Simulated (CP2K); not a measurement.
**GFN2-xTB run of InSiH4F (SMILES [F][InH][SiH3])**

Aim: the vertical ionisation energy of InSiH4F at GFN2-xTB, from 2 runs. 

Program for the calculation: CP2K 2026.2.

5 further runs of the same task are left out: 5 set aside as unsound or not needed. Runs told in other sessions of the task aren't counted.

## (1) The structure to begin with

InSiH4F: 7 atoms, total charge 0, spin state singlet. SMILES: `[F][InH][SiH3]`. Geometry: relaxed at PBE0-D4/def2-TZVP.

Bond lengths: F1–In2 1.968 Å, In2–Si3 2.558 Å, In2–H4 1.714 Å, Si3–H5 1.486 Å, Si3–H6 1.486 Å, Si3–H7 1.487 Å. Angles: F1–In2–Si3 109.2°, F1–In2–H4 109.4°, Si3–In2–H4 141.4°, In2–Si3–H5 109.2°, In2–Si3–H6 109.1°, In2–Si3–H7 111.4°, H5–Si3–H6 109.2°, H5–Si3–H7 109.0°, H6–Si3–H7 109.0°.

## (2) The energy at GFN2-xTB

gas.inp

```
&GLOBAL
    PROJECT gas
    RUN_TYPE ENERGY
    PRINT_LEVEL MEDIUM
&END

&FORCE_EVAL
    METHOD QS
    &DFT
        &QS
            METHOD XTB
            EPS_DEFAULT 1.0E-10
            &XTB
                GFN_TYPE TBLITE
                &TBLITE
                    METHOD GFN2
                &END
                CHECK_ATOMIC_CHARGES F
            &END
        &END
        ! cluster boundary conditions
        &POISSON
            PERIODIC NONE
            POISSON_SOLVER ANALYTIC
        &END
        ! self-consistent field
        &SCF
            SCF_GUESS ATOMIC
            EPS_SCF 1.0E-07
            MAX_SCF 150
            ADDED_MOS 8
            &DIAGONALIZATION
                ALGORITHM STANDARD
            &END
            &MIXING
                METHOD DIRECT_P_MIXING
                ALPHA 0.4
            &END
            &SMEAR ON
                METHOD FERMI_DIRAC
                ELECTRONIC_TEMPERATURE [K] 300
            &END
        &END
        ! extra output
        &PRINT
            &MOMENTS
                PERIODIC F
                REFERENCE COM
                MAX_MOMENT 1
            &END
            &MO ON
                ENERGIES T
                OCCUPATION_NUMBERS T
                NDIGITS 6
                &EACH
                    QS_SCF 0
                &END
                ADD_LAST NUMERIC
            &END
            &HIRSHFELD OFF
            &END
        &END
    &END
    ! structure
    &SUBSYS
        ! box in angstrom
        &CELL
            ABC 11.9 12.3 10.4
            PERIODIC NONE
        &END
        &COORD
            F     -0.196000    -2.340000     1.298800
            In    -0.756000    -1.164900    -0.176800
            Si     0.528000     1.043100    -0.028600
            H     -1.937800    -1.965900    -1.125300
            H      1.986000     0.765900    -0.108800
            H      0.226000     1.696000     1.272200
            H      0.149800     1.965800    -1.131400
        &END
        &TOPOLOGY
            &CENTER_COORDINATES
            &END
        &END
    &END
&END
```

Launch:

```sh
OMP_NUM_THREADS=1 cp2k.psmp gas.inp > gas.out
```

Standard output, shortened:

```text
CP2K| version string:                                       CP2K version 2026.2
[...]
 GLOBAL| Method name                                                        CP2K
[...]
 GLOBAL| Run type                                                         ENERGY
[...]
                             - Atoms:                                          7
[...]
                             - Spherical basis functions:                     26
[...]
 Number of electrons:                                                         18
[...]
  *** SCF run converged in    31 steps ***
[...]
  Fermi energy:                                                -0.28898489013359
[...]
 TB_DIPOLE| Moment [Debye]          1.02909051       5.20490944      -2.15079740
 TB_DIPOLE| Derivative [a.u.]       0.00000000       0.00000000       0.00000000
[...]
 ENERGY| Total FORCE_EVAL ( QS ) energy [hartree]             -9.757228575672571
[...]
```

It took 0.24 s on 1 thread of Arm Neoverse V2, shared host.

## (3) The doublet cation at the same level

molecule.inp

```
&GLOBAL
 PROJECT_NAME molecule
 RUN_TYPE ENERGY
 PRINT_LEVEL MEDIUM
&END

&FORCE_EVAL
 METHOD QS
 &DFT
  CHARGE 1
  MULTIPLICITY 2
  SPIN_POLARIZED T
  &QS
   METHOD XTB
   EPS_DEFAULT 1.0E-10
   &XTB
    GFN_TYPE TBLITE
    &TBLITE
     METHOD GFN2
    &END
    CHECK_ATOMIC_CHARGES F
   &END
  &END
  &POISSON
   PERIODIC NONE
   POISSON_SOLVER ANALYTIC
  &END
  # self-consistent field
  &SCF
   SCF_GUESS ATOMIC
   EPS_SCF 1.0E-07
   MAX_SCF 150
   ADDED_MOS 8
   &DIAGONALIZATION
    ALGORITHM STANDARD
   &END
   &MIXING
    METHOD DIRECT_P_MIXING
    ALPHA 0.4
   &END
   &SMEAR ON
    METHOD FERMI_DIRAC
    ELECTRONIC_TEMPERATURE [K] 300
    FIXED_MAGNETIC_MOMENT 1.0
   &END
  &END
  &PRINT
   &MOMENTS
    PERIODIC F
    REFERENCE COM
    MAX_MOMENT 1
   &END
   &MO ON
    ENERGIES T
    OCCUPATION_NUMBERS T
    NDIGITS 6
    &EACH
     QS_SCF 0
    &END
    ADD_LAST NUMERIC
   &END
   &HIRSHFELD OFF
   &END
  &END
 &END
 # atoms, cell and kinds
 &SUBSYS
  # box in angstrom
  &CELL
   ABC 11.9 12.3 10.4
   PERIODIC NONE
  &END
  &COORD
   F     -0.196000    -2.340000     1.298800
   In    -0.756000    -1.164900    -0.176800
   Si     0.528000     1.043100    -0.028600
   H     -1.937800    -1.965900    -1.125300
   H      1.986000     0.765900    -0.108800
   H      0.226000     1.696000     1.272200
   H      0.149800     1.965800    -1.131400
  &END
  &TOPOLOGY
   &CENTER_COORDINATES
   &END
  &END
 &END
&END
```

Launch:

```sh
OMP_NUM_THREADS=1 cp2k.psmp -i molecule.inp -o molecule.out
```

Standard output, shortened:

```text
CP2K| version string:                                       CP2K version 2026.2
[...]
 GLOBAL| Method name                                                        CP2K
[...]
 GLOBAL| Run type                                                         ENERGY
[...]
                             - Atoms:                                          7
[...]
                             - Spherical basis functions:                     26
[...]
 Number of electrons:                                                          9
[...]
  *** SCF run converged in    36 steps ***
[...]
  Fermi energy:                                                -0.54830148843935
[...]
 TB_DIPOLE| Moment [Debye]          1.66866426       8.09592460      -3.25737429
 TB_DIPOLE| Derivative [a.u.]       0.00000000       0.00000000       0.00000000
[...]
 ENERGY| Total FORCE_EVAL ( QS ) energy [hartree]             -9.275155496816097
[...]
```

Run time: 0.28 s. Hardware: 1 thread of Arm Neoverse V2, shared host.

## (4) What came out

Level: GFN2-xTB.

| quantity | value |
| --- | --- |
| singlet InSiH4F: total energy | -9.75723 Eh |
| singlet InSiH4F: dipole moment (from atomic charges alone) | 5.73 D |
| singlet InSiH4F: HOMO energy | -10.47 eV |
| singlet InSiH4F: LUMO energy | -6.97 eV |
| singlet InSiH4F: HOMO–LUMO gap | 3.50 eV |
| singlet InSiH4F: dispersion energy | -8.32 kJ/mol |
| doublet cation: total energy | -9.27516 Eh |
| doublet cation: HOMO energy (highest over α and β) | -16.29 eV |
| doublet cation: LUMO energy (lowest over α and β) | -15.80 eV |
| doublet cation: dispersion energy | -6.18 kJ/mol |
| vertical ionisation energy (to the doublet cation) | 13.118 eV |

The vertical ionisation energy comes to 13.12 eV (303 kcal/mol). No empirical shift is applied, and without it xTB methods put this difference several eV too high. The dipole (singlet InSiH4F) comes from point charges on the atoms alone, without atomic dipoles, so it is partial.
